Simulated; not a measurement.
# MnGa3: a scan of the volume, part 2 of 4

This session on MnGa3 sets out to follow energy and moments against volume.

DFT PBE, scalar-relativistic, plane waves, PAW. The steps go on from the part before.

### Step 4. V/V0 = 0.92, start: ferromagnetic

Input file input.yaml:

```yaml
crystal:
  lattice:
    - [0.0, 3.1577070933, 3.1577070933]
    - [3.1577070933, 0.0, 3.1577070933]
    - [3.1577070933, 3.1577070933, 0.0]
  atoms:
    - { symbol: Ga, position: [0.25, 0.25, 0.25] }
    - { symbol: Ga, position: [0.75, 0.75, 0.75] }
    - { symbol: Ga, position: [0.5, 0.5, 0.5] }
    - { symbol: Mn, position: [0.0, 0.0, 0.0], spin: 4.0 }
basis:
  ecutwfc: 420
kpoints:
  mp_grid: { grid: [12, 12, 12] }
hamiltonian:
  xc: pbe
scf:
  occupations: { method: gaussian, width: 0.1 }
  lower_state_search: "off"
output:
  forces: true
  stress: true
  eigenvalues: true
  populations: true
magnetization:
  spin_polarized: true
```

The run is started by

```
$ dft run input.yaml --threads 1 --pin off --max-ram 2560MiB --backend cpu --events-out ev --progress --plain --runs-dir out
```

Standard output:

```text
Warning: RAYON_NUM_THREADS=1 ignored (pool sized by the plan → 1); use --threads N
Engine: dft, x86_64-unknown-linux-gnu
Pseudopotentials: kind: paw
Pseudopotential: Ga, paw, valence charge 13, recommended cutoff 420 eV (normal), Ga.paw
Pseudopotential: Mn, paw, valence charge 15, recommended cutoff 420 eV (normal), Mn.paw
Functional definition: PBE
  parameter kappa = 0.804
  parameter beta = 0.06672455060314922
  exchange = pbe_x(kappa = kappa, mu = beta*pi^2/3)
  correlation = pbe_c(beta = beta)
Crystal: 4 atoms, lattice volume = 62.972 Å³
Basis set: ecut = 420 eV, 1243 PW (Γ), exchange–correlation on 60×60×60 points (8 copies of the dense FFT grid, shifted against one another)
Bands: 35, of which v1, the nominal top of the filled ones, is band 27 counted from 1 (26 counted from 0)
Symmetry: 48 space group operations
Space group: Fm-3m (ITA 225), of the structure as read, at distance tolerance 4.0e-5 Å
Magnetic group: BNS 225.116 (UNI 1618), of the structure as read, at distance tolerance 4.0e-5 Å
k-points: 72 of 1728
Non-local potential: Ga, projectors of the file, l = 0: 2, l = 1: 2, l = 2: 3, l = 3: 1
Non-local potential: Mn, projectors of the file, l = 0: 3, l = 1: 2, l = 2: 3, l = 3: 1
PAW form: soft (Blöchl's): semilocal exchange-correlation on the pseudo side does not see the compensation charge
PAW one-centre angular grid: Ga, 590 points (default); XC on 64 Gauss nodes
PAW one-centre angular grid: Mn, 590 points (default); XC on 64 Gauss nodes
Initial density: superposition of atomic densities (chi_scale 0.1, normalization cell)
Starting moments: Σ|m| = 4 μB on 1 of 4 sites
Initial wavefunctions: pseudopotential atomic-orbital guess
Functional: x = pbe(κ = 0.804, μ = 0.2195149727645171), c = pbe(β = 0.06672455060314922)
SCF iter   1: F=—  HF=-15247.621220 eV  |F-HF|=—  |Δ(HF+E_count)|=         —  Δρ=6.86e-2 (↑2.08e-2 ↓6.86e-2)  dr2=6.18e0  dr2_m=4.07e-1  M=3.208 μB ∫|m|=3.328 μB  β_m=0.30  ethr=3.10e-3  ⟨swp⟩=5.2  Hψ=17082  notcnv=0  defer=8
preconditioner: auto → Kerker (q_TF=auto, 2.659 Å⁻¹)  [metal: Δε(μ)=0.006 eV  Ē_g=13.830 eV  σ=0.100 eV  W_gap=0.03  n_scr=14 (ndim 8)  ℏωp=31.7 eV  f_vac=0.000  D(μ)=5.10/eV (n_scr^D=58)]
spin=Collinear: Kerker preconditioning applied to the charge; magnetization (m = ρ↑ − ρ↓) channel mixes plain (no charge-response kernel on spin).
SCF iter   2: F=—  HF=-15247.181346 eV  |F-HF|=—  |Δ(HF+E_count)|=   4.40e-1  Δρ=2.88e-2 (↑2.88e-2 ↓1.19e-2)  dr2=6.61e-1  dr2_m=6.93e-2  M=3.737 μB ∫|m|=3.910 μB  β_m=0.30  ethr=3.10e-3  ⟨swp⟩=2.9  Hψ=8600  notcnv=0  defer=274
Mixer restart at iter 2: flushing history
spin-set hold released at iteration 2 (the charge has settled, or the pull on large starting moments outlasts its swing): the magnetisation degrees of freedom join the quasi-Newton model from the next iteration; the mixer history was flushed
SCF iter   3: F=—  HF=-15247.081212 eV  |F-HF|=—  |Δ(HF+E_count)|=   1.00e-1  Δρ=1.48e-2 (↑9.12e-3 ↓1.48e-2)  dr2=2.68e-1  dr2_m=4.44e-2  M=3.615 μB ∫|m|=3.789 μB  β_m=0.33  ethr=1.22e-3  ⟨swp⟩=2.6  Hψ=7641  notcnv=0  defer=266
SCF iter   4: F=—  HF=-15247.057028 eV  |F-HF|=—  |Δ(HF+E_count)|=   2.42e-2  Δρ=9.10e-3 (↑9.10e-3 ↓7.65e-3)  dr2=1.00e-1  dr2_m=1.83e-2  M=3.651 μB ∫|m|=3.831 μB  β_m=0.55  ethr=4.97e-4  ⟨swp⟩=2.0  Hψ=5718  notcnv=0  defer=264
SCF iter   5: F=—  HF=-15247.032874 eV  |F-HF|=—  |Δ(HF+E_count)|=   2.42e-2  Δρ=2.11e-3 (↑2.11e-3 ↓1.73e-3)  dr2=8.15e-3  dr2_m=1.59e-4  M=3.649 μB ∫|m|=3.845 μB  β_m=0.67  ethr=1.85e-4  ⟨swp⟩=2.9  Hψ=9385  notcnv=0  defer=264
SCF iter   6: F=—  HF=-15247.032208 eV  |F-HF|=—  |Δ(HF+E_count)|=   6.66e-4  Δρ=1.21e-3 (↑7.65e-4 ↓1.21e-3)  dr2=1.48e-3  dr2_m=9.74e-5  M=3.651 μB ∫|m|=3.850 μB  β_m=0.66  ethr=1.51e-5  ⟨swp⟩=2.0  Hψ=8670  notcnv=0  defer=263
SCF iter   7: F=—  HF=-15247.031986 eV  |F-HF|=—  |Δ(HF+E_count)|=   2.22e-4  Δρ=4.06e-4 (↑4.06e-4 ↓2.05e-4)  dr2=1.50e-4  dr2_m=1.25e-5  M=3.648 μB ∫|m|=3.846 μB  β_m=0.83  ethr=2.74e-6  ⟨swp⟩=2.0  Hψ=7898  notcnv=0  defer=264
SCF iter   8: F=—  HF=-15247.032008 eV  |F-HF|=—  |Δ(HF+E_count)|=   2.23e-5  Δρ=2.83e-4 (↑2.83e-4 ↓2.17e-4)  dr2=1.49e-4  dr2_m=1.12e-6  M=3.649 μB ∫|m|=3.846 μB  β_m=0.90  ethr=2.77e-7  ⟨swp⟩=1.2  Hψ=4944  notcnv=0  defer=264
SCF iter   9: F=—  HF=-15247.031995 eV  |F-HF|=—  |Δ(HF+E_count)|=   1.30e-5  Δρ=5.64e-5 (↑1.96e-5 ↓5.64e-5)  dr2=1.13e-6  dr2_m=7.57e-7  M=3.651 μB ∫|m|=3.848 μB  β_m=0.95  ethr=2.76e-7  ⟨swp⟩=1.9  Hψ=5148  notcnv=0  defer=264
SCF iter  10: F=—  HF=-15247.031997 eV  |F-HF|=—  |Δ(HF+E_count)|=   1.93e-6  Δρ=1.85e-5 (↑1.85e-5 ↓7.26e-6)  dr2=2.76e-7  dr2_m=3.52e-8  M=3.651 μB ∫|m|=3.848 μB  β_m=0.87  ethr=2.10e-9  ⟨swp⟩=2.0  Hψ=8106  notcnv=0  defer=264
SCF iter  11: F=—  HF=-15247.031997 eV  |F-HF|=—  |Δ(HF+E_count)|=   9.16e-8  Δρ=1.14e-5 (↑1.14e-5 ↓6.12e-6)  dr2=1.58e-7  dr2_m=5.24e-9  M=3.651 μB ∫|m|=3.848 μB  β_m=0.75  ethr=1.85e-10  ⟨swp⟩=9.4  Hψ=23729  notcnv=0
SCF iter  12: F=-15247.031997 eV  HF=-15247.031997 eV  |F-HF|=1.29e-10  |Δ(HF+E_count)|=   4.15e-8  Δρ=1.67e-6 (↑1.67e-6 ↓1.26e-6)  dr2=2.92e-9  dr2_m=1.38e-10  M=3.651 μB ∫|m|=3.849 μB  ethr=1.85e-10  ⟨swp⟩=4.4  Hψ=17476  notcnv=0
SCF 1 converged in 12 iterations: F = -15247.031997 eV  dr2 = 2.92e-9
SCF converged after 12 iterations
Magnetization: 3.6506 μB (28.8253 up, 25.1747 down)
Absolute magnetization: 3.8435 μB (∫|ρ↑−ρ↓|, with the PAW one-centre terms)
Spin contamination: 0.2171 ħ² per cell (⟨S²⟩ above its minimum at these occupations)
Per-site moments (μB) at R_I (Å): [(-0.008966154448802619, 1.128045006209599), (-0.008966154448802551, 1.1280450062095988), (0.014196558334997845, 1.1280450062095988), (3.4707915378531955, 1.128045006209599)]
Free energy (F): -15247.031997 eV
Harris-Foulkes:  -15247.031997 eV  (|F-HF|=1.29e-10)
Internal energy: -15247.022619 eV  (E = F + TS)
E sigma→0 (E₀):  -15247.027308 eV
Entropy (-TS):   -0.009378 eV (-2.345 meV/atom)
Fermi energy:    12.796234 eV
--- Per-component energies (eV) ---
  E_band       = -269.214543
  E_kinetic    = 651.970951
  E_local      = -6945.989502  (includes V_loc(G=0)·N_el)
  E_nonlocal   = 1516.804887
  E_hartree    = 3177.534153
  E_xc         = -322.653116
  E_vxc        = -321.262802  (∫ρ·V_xc dr)
  E_paw        = -7263.026387  (= ΣΔE_a)
  E_vpaw       = -1525.804776  (= ΣTr[D̂ρ^β])
  E_aug_tail   = -0.000428  (compensation charges beyond the density's cutoff)
  E_ewald      = -6061.663176
  E_smearing   = -0.009378  (= −TS)
  E_closure    = -0.000000  (closes the sum)
  Σ components = -15247.031997   (vs F -15247.031997, Δ=0.00e0)
--- Forces (eV/Å), atoms counted from 1 ---
  atom   1  Ga     0.00000000    -0.00000000     0.00000000
  atom   2  Ga     0.00000000     0.00000000     0.00000000
  atom   3  Ga     0.00000000    -0.00000000     0.00000000
  atom   4  Mn    -0.00000000    -0.00000000    -0.00000000
  max |Σ_I F_I| component: 3.70e-17 eV/Å
--- Stress (GPa, compression-positive) ---
        6.146468      -0.000000       0.000000
        0.000000       6.146468       0.000000
        0.000000      -0.000000       6.146468
  P = ⅓ Tr σ = 6.1465 GPa (61.465 kbar)
--- Band table (eV; the first three rows and the last of 144) ---
  k-point 0 ↑: bands = ["-68.3241", "-37.0876", "-37.0876", "-37.0876", "-2.4184", "-2.4184", "-2.3719", "-2.3719", "-2.3719", "-2.2135", "-2.2135", "-2.2135", "-2.0756", "-2.0756", "-2.0005", "-2.0005", "-2.0005", "-1.9768", "-1.9768", "1.0402", "9.2630", "9.2630", "9.2630", "10.1036", "10.1036", "11.2195", "13.2182", "13.2836", "13.2836", "13.2836", "14.6184", "14.6184", "14.6184", "16.0111", "16.0111"]
  k-point 1 ↑: bands = ["-68.3241", "-37.0876", "-37.0876", "-37.0876", "-2.4134", "-2.4134", "-2.3772", "-2.3756", "-2.3756", "-2.2087", "-2.2087", "-2.2026", "-2.0762", "-2.0762", "-2.0074", "-2.0050", "-2.0050", "-1.9765", "-1.9765", "1.1206", "8.9547", "9.2744", "9.2744", "10.0663", "10.0663", "11.3793", "12.0921", "13.2126", "13.2126", "13.8070", "14.7044", "14.7044", "15.1629", "15.9417", "15.9417"]
  k-point 2 ↑: bands = ["-68.3240", "-37.0877", "-37.0876", "-37.0876", "-2.3995", "-2.3995", "-2.3877", "-2.3845", "-2.3845", "-2.1957", "-2.1957", "-2.1757", "-2.0784", "-2.0784", "-2.0277", "-2.0161", "-2.0161", "-1.9770", "-1.9770", "1.3621", "8.1822", "9.2898", "9.2898", "9.9940", "9.9940", "11.1318", "11.6175", "13.0810", "13.0810", "13.7404", "14.5857", "14.5857", "15.7259", "16.1645", "16.1645"]
  k-point 71 ↓: bands = ["-64.6420", "-33.4750", "-33.4750", "-33.4748", "-2.4116", "-2.4090", "-2.4090", "-2.3360", "-2.2884", "-2.1629", "-2.1629", "-2.1622", "-2.0979", "-2.0913", "-2.0546", "-2.0546", "-2.0098", "-2.0098", "-1.9445", "5.3194", "5.6150", "5.6150", "7.7530", "11.9919", "11.9919", "13.0436", "13.1608", "13.8391", "14.8970", "15.5203", "15.5203", "16.6969", "19.6176", "21.0928", "21.0972"]
--- Löwdin populations: 4 sites ---
  site symbol       q [e]    m [muB]
     0     Ga     13.2863    -0.0096
     1     Ga     13.2863    -0.0096
     2     Ga     13.1185     0.0207
     3     Mn     14.1558     3.6238
  spilling = 0.002835 (of n_electrons = 54.000000)
```

It took 13 s on 1 thread of Intel Xeon 6975P-C (Granite Rapids), shared host; peak memory 0.55 GiB.

Result: -3811.7568 eV/atom at zero smearing, pressure 6.15 GPa and no gap on the mesh. Site moments in spheres: Mn +3.47 μB; cell moment 3.65 μB.

### Step 5. V/V0 = 0.96, start: ferromagnetic

Edit input.yaml of step 4 so:

```diff
@@ -2,5 +2,5 @@
   lattice:
-    - [0.0, 3.1577070933, 3.1577070933]
-    - [3.1577070933, 0.0, 3.1577070933]
-    - [3.1577070933, 3.1577070933, 0.0]
+    - [0.0, 3.20282329, 3.20282329]
+    - [3.20282329, 0.0, 3.20282329]
+    - [3.20282329, 3.20282329, 0.0]
   atoms:
```

The run is started by

```
$ dft run input.yaml --threads 1 --pin off --max-ram 2560MiB --backend cpu --events-out ev --progress --plain --runs-dir out
```

Standard output:

```text
Warning: RAYON_NUM_THREADS=1 ignored (pool sized by the plan → 1); use --threads N
[... 9 set-up lines as earlier in the session ...]
Crystal: 4 atoms, lattice volume = 65.710 Å³
Basis set: ecut = 420 eV, 1243 PW (Γ), exchange–correlation on 64×64×64 points (8 copies of the dense FFT grid, shifted against one another)
Bands: 35, of which v1, the nominal top of the filled ones, is band 27 counted from 1 (26 counted from 0)
[... 2 set-up lines as earlier in the session ...]
Magnetic group: BNS 225.116 (UNI 1618), of the structure as read, at distance tolerance 4.0e-5 Å
k-points: 72 of 1728
[... 6 set-up lines as earlier in the session ...]
Starting moments: Σ|m| = 4 μB on 1 of 4 sites
[... 2 set-up lines as earlier in the session ...]
SCF iter   1: F=—  HF=-15247.653070 eV  |F-HF|=—  |Δ(HF+E_count)|=         —  Δρ=6.19e-2 (↑2.19e-2 ↓6.19e-2)  dr2=5.70e0  dr2_m=2.94e-1  M=3.282 μB ∫|m|=3.421 μB  β_m=0.30  ethr=3.10e-3  ⟨swp⟩=4.9  Hψ=16904  notcnv=0  defer=8
preconditioner: auto → Kerker (q_TF=auto, 2.640 Å⁻¹)  [metal: Δε(μ)=0.009 eV  Ē_g=13.671 eV  σ=0.100 eV  W_gap=0.05  n_scr=14 (ndim 8)  ℏωp=31.1 eV  f_vac=0.000  D(μ)=4.83/eV (n_scr^D=58)]
spin=Collinear: Kerker preconditioning applied to the charge; magnetization (m = ρ↑ − ρ↓) channel mixes plain (no charge-response kernel on spin).
SCF iter   2: F=—  HF=-15247.240219 eV  |F-HF|=—  |Δ(HF+E_count)|=   4.13e-1  Δρ=2.44e-2 (↑2.44e-2 ↓1.22e-2)  dr2=5.84e-1  dr2_m=3.94e-2  M=3.767 μB ∫|m|=3.975 μB  β_m=0.30  ethr=3.10e-3  ⟨swp⟩=2.8  Hψ=8161  notcnv=0  defer=263
Mixer restart at iter 2: flushing history
spin-set hold released at iteration 2 (the charge has settled, or the pull on large starting moments outlasts its swing): the magnetisation degrees of freedom join the quasi-Newton model from the next iteration; the mixer history was flushed
SCF iter   3: F=—  HF=-15247.150346 eV  |F-HF|=—  |Δ(HF+E_count)|=   8.99e-2  Δρ=1.22e-2 (↑7.67e-3 ↓1.22e-2)  dr2=2.36e-1  dr2_m=2.34e-2  M=3.668 μB ∫|m|=3.869 μB  β_m=0.32  ethr=1.08e-3  ⟨swp⟩=2.6  Hψ=7512  notcnv=0  defer=252
SCF iter   4: F=—  HF=-15247.129073 eV  |F-HF|=—  |Δ(HF+E_count)|=   2.13e-2  Δρ=7.36e-3 (↑7.36e-3 ↓6.73e-3)  dr2=9.30e-2  dr2_m=9.31e-3  M=3.698 μB ∫|m|=3.910 μB  β_m=0.58  ethr=4.36e-4  ⟨swp⟩=2.0  Hψ=5659  notcnv=0  defer=252
SCF iter   5: F=—  HF=-15247.110031 eV  |F-HF|=—  |Δ(HF+E_count)|=   1.90e-2  Δρ=3.16e-3 (↑3.16e-3 ↓2.39e-3)  dr2=1.68e-2  dr2_m=7.67e-4  M=3.704 μB ∫|m|=3.938 μB  β_m=0.64  ethr=1.72e-4  ⟨swp⟩=3.0  Hψ=9190  notcnv=0  defer=253
SCF iter   6: F=—  HF=-15247.106772 eV  |F-HF|=—  |Δ(HF+E_count)|=   3.26e-3  Δρ=1.03e-3 (↑9.69e-4 ↓1.03e-3)  dr2=1.63e-3  dr2_m=1.43e-5  M=3.704 μB ∫|m|=3.949 μB  β_m=0.61  ethr=3.11e-5  ⟨swp⟩=2.0  Hψ=8775  notcnv=0  defer=252
SCF iter   7: F=—  HF=-15247.106458 eV  |F-HF|=—  |Δ(HF+E_count)|=   3.14e-4  Δρ=2.73e-4 (↑2.73e-4 ↓2.27e-4)  dr2=8.96e-5  dr2_m=1.18e-6  M=3.701 μB ∫|m|=3.947 μB  β_m=0.80  ethr=3.02e-6  ⟨swp⟩=2.0  Hψ=8061  notcnv=0  defer=249
SCF iter   8: F=—  HF=-15247.106482 eV  |F-HF|=—  |Δ(HF+E_count)|=   2.43e-5  Δρ=1.80e-4 (↑1.74e-4 ↓1.80e-4)  dr2=7.41e-5  dr2_m=2.93e-7  M=3.701 μB ∫|m|=3.947 μB  β_m=0.90  ethr=1.66e-7  ⟨swp⟩=1.5  Hψ=5323  notcnv=0  defer=249
SCF iter   9: F=—  HF=-15247.106477 eV  |F-HF|=—  |Δ(HF+E_count)|=   5.52e-6  Δρ=2.88e-5 (↑9.31e-6 ↓2.88e-5)  dr2=7.41e-7  dr2_m=8.99e-8  M=3.702 μB ∫|m|=3.948 μB  β_m=0.95  ethr=1.37e-7  ⟨swp⟩=1.8  Hψ=5208  notcnv=0  defer=249
SCF iter  10: F=—  HF=-15247.106477 eV  |F-HF|=—  |Δ(HF+E_count)|=   1.31e-7  Δρ=7.96e-6 (↑7.96e-6 ↓5.42e-6)  dr2=6.17e-8  dr2_m=6.73e-9  M=3.702 μB ∫|m|=3.948 μB  β_m=0.81  ethr=1.85e-10  ⟨swp⟩=7.9  Hψ=24479  notcnv=0
iter 11 met the thresholds in force, and the SCF goes on: an eigenvalue changes by 1.21 meV, over its tolerance of 0.50 meV (output.eigenvalues, Limitations)
SCF iter  11: F=-15247.106477 eV  HF=-15247.106477 eV  |F-HF|=4.79e-8  |Δ(HF+E_count)|=   5.31e-8  Δρ=6.15e-6 (↑6.15e-6 ↓3.15e-6)  dr2=4.85e-8  dr2_m=1.73e-9  M=3.702 μB ∫|m|=3.948 μB  β_m=0.76  ethr=1.14e-10  ⟨swp⟩=4.1  Hψ=15497  notcnv=0
SCF iter  12: F=-15247.106477 eV  HF=-15247.106477 eV  |F-HF|=1.28e-9  |Δ(HF+E_count)|=   6.30e-9  Δρ=1.55e-6 (↑1.55e-6 ↓6.52e-7)  dr2=2.24e-9  dr2_m=2.01e-10  M=3.702 μB ∫|m|=3.948 μB  ethr=8.97e-11  ⟨swp⟩=2.1  Hψ=15454  notcnv=0
SCF 1 converged in 12 iterations: F = -15247.106477 eV  dr2 = 2.24e-9
SCF converged after 12 iterations
an eigenvalue changed by more than its tolerance at an iteration that met the thresholds in force, so the SCF went on 1 time: the last check found none over its tolerance
Magnetization: 3.7020 μB (28.8510 up, 25.1490 down)
Absolute magnetization: 3.9438 μB (∫|ρ↑−ρ↓|, with the PAW one-centre terms)
Spin contamination: 0.2395 ħ² per cell (⟨S²⟩ above its minimum at these occupations)
Per-site moments (μB) at R_I (Å): [(-0.016483297670657926, 1.1441621123511374), (-0.016483297670657815, 1.1441621123511374), (0.004976321246982531, 1.1441621123511374), (3.5717929796228987, 1.1441621123511374)]
Free energy (F): -15247.106477 eV
Harris-Foulkes:  -15247.106477 eV  (|F-HF|=1.28e-9)
Internal energy: -15247.098136 eV  (E = F + TS)
E sigma→0 (E₀):  -15247.102307 eV
Entropy (-TS):   -0.008341 eV (-2.085 meV/atom)
Fermi energy:    12.134984 eV
--- Per-component energies (eV) ---
  E_band       = -302.750986
  E_kinetic    = 649.383384
  E_local      = -7081.732903  (includes V_loc(G=0)·N_el)
  E_nonlocal   = 1517.019780
  E_hartree    = 3229.186025
  E_xc         = -321.425639
  E_vxc        = -319.570889  (∫ρ·V_xc dr)
  E_paw        = -7263.252113  (= ΣΔE_a)
  E_vpaw       = -1526.220338  (= ΣTr[D̂ρ^β])
  E_aug_tail   = -0.000405  (compensation charges beyond the density's cutoff)
  E_ewald      = -5976.276265
  E_smearing   = -0.008341  (= −TS)
  E_closure    = 0.000000  (closes the sum)
  Σ components = -15247.106477   (vs F -15247.106477, Δ=0.00e0)
--- Forces (eV/Å), atoms counted from 1 ---
  atom   1  Ga     0.00000000     0.00000000     0.00000000
  atom   2  Ga     0.00000000     0.00000000     0.00000000
  atom   3  Ga     0.00000000     0.00000000    -0.00000000
  atom   4  Mn    -0.00000000     0.00000000     0.00000000
  max |Σ_I F_I| component: 9.25e-17 eV/Å
--- Stress (GPa, compression-positive) ---
        2.696410      -0.000000       0.000000
        0.000000       2.696410      -0.000000
       -0.000000      -0.000000       2.696410
  P = ⅓ Tr σ = 2.6964 GPa (26.964 kbar)
--- Band table (eV; the first three rows and the last of 144) ---
  k-point 0 ↑: bands = ["-69.0765", "-37.8359", "-37.8359", "-37.8359", "-3.0070", "-3.0070", "-2.9684", "-2.9684", "-2.9684", "-2.8224", "-2.8224", "-2.8224", "-2.7015", "-2.7015", "-2.6328", "-2.6328", "-2.6328", "-2.6127", "-2.6127", "0.7108", "8.6569", "8.6569", "8.6569", "9.4101", "9.4101", "10.3952", "12.3030", "12.6516", "12.6516", "12.6516", "13.8404", "13.8404", "13.8404", "15.2488", "15.2488"]
  k-point 1 ↑: bands = ["-69.0765", "-37.8360", "-37.8360", "-37.8360", "-3.0026", "-3.0026", "-2.9730", "-2.9717", "-2.9717", "-2.8181", "-2.8181", "-2.8126", "-2.7020", "-2.7020", "-2.6391", "-2.6369", "-2.6369", "-2.6123", "-2.6123", "0.7887", "8.3576", "8.6681", "8.6681", "9.3781", "9.3781", "10.5550", "11.3498", "12.5585", "12.5585", "12.9889", "13.9507", "13.9507", "14.4099", "15.1752", "15.1752"]
  k-point 2 ↑: bands = ["-69.0766", "-37.8361", "-37.8360", "-37.8360", "-2.9906", "-2.9906", "-2.9821", "-2.9795", "-2.9795", "-2.8066", "-2.8066", "-2.7885", "-2.7039", "-2.7039", "-2.6573", "-2.6469", "-2.6469", "-2.6126", "-2.6126", "1.0224", "7.6164", "8.6850", "8.6850", "9.3155", "9.3155", "10.4050", "10.7983", "12.3956", "12.3956", "12.9338", "13.8684", "13.8684", "14.8995", "15.3856", "15.3856"]
  k-point 71 ↓: bands = ["-65.2958", "-34.1261", "-34.1261", "-34.1259", "-3.0070", "-3.0025", "-3.0025", "-2.9359", "-2.8938", "-2.7800", "-2.7800", "-2.7787", "-2.7232", "-2.7169", "-2.6825", "-2.6825", "-2.6434", "-2.6434", "-2.5847", "4.8411", "5.1122", "5.1122", "7.2734", "11.3922", "11.3922", "12.4262", "12.5342", "13.1838", "14.0963", "14.7273", "14.7273", "15.8892", "18.7281", "20.1147", "20.1653"]
--- Löwdin populations: 4 sites ---
  site symbol       q [e]    m [muB]
     0     Ga     13.2966    -0.0232
     1     Ga     13.2966    -0.0232
     2     Ga     13.1231     0.0059
     3     Mn     14.1336     3.7186
  spilling = 0.002778 (of n_electrons = 54.000000)
```

It took 15 s on 1 thread of Intel Xeon 6975P-C (Granite Rapids), shared host; peak memory 0.57 GiB.

Read-out: -3811.7756 eV/atom at zero smearing, pressure 2.70 GPa and no gap on the mesh. Site moments in spheres: Mn +3.57 μB; cell moment 3.70 μB.

(Part 2 of 4 ends here.)
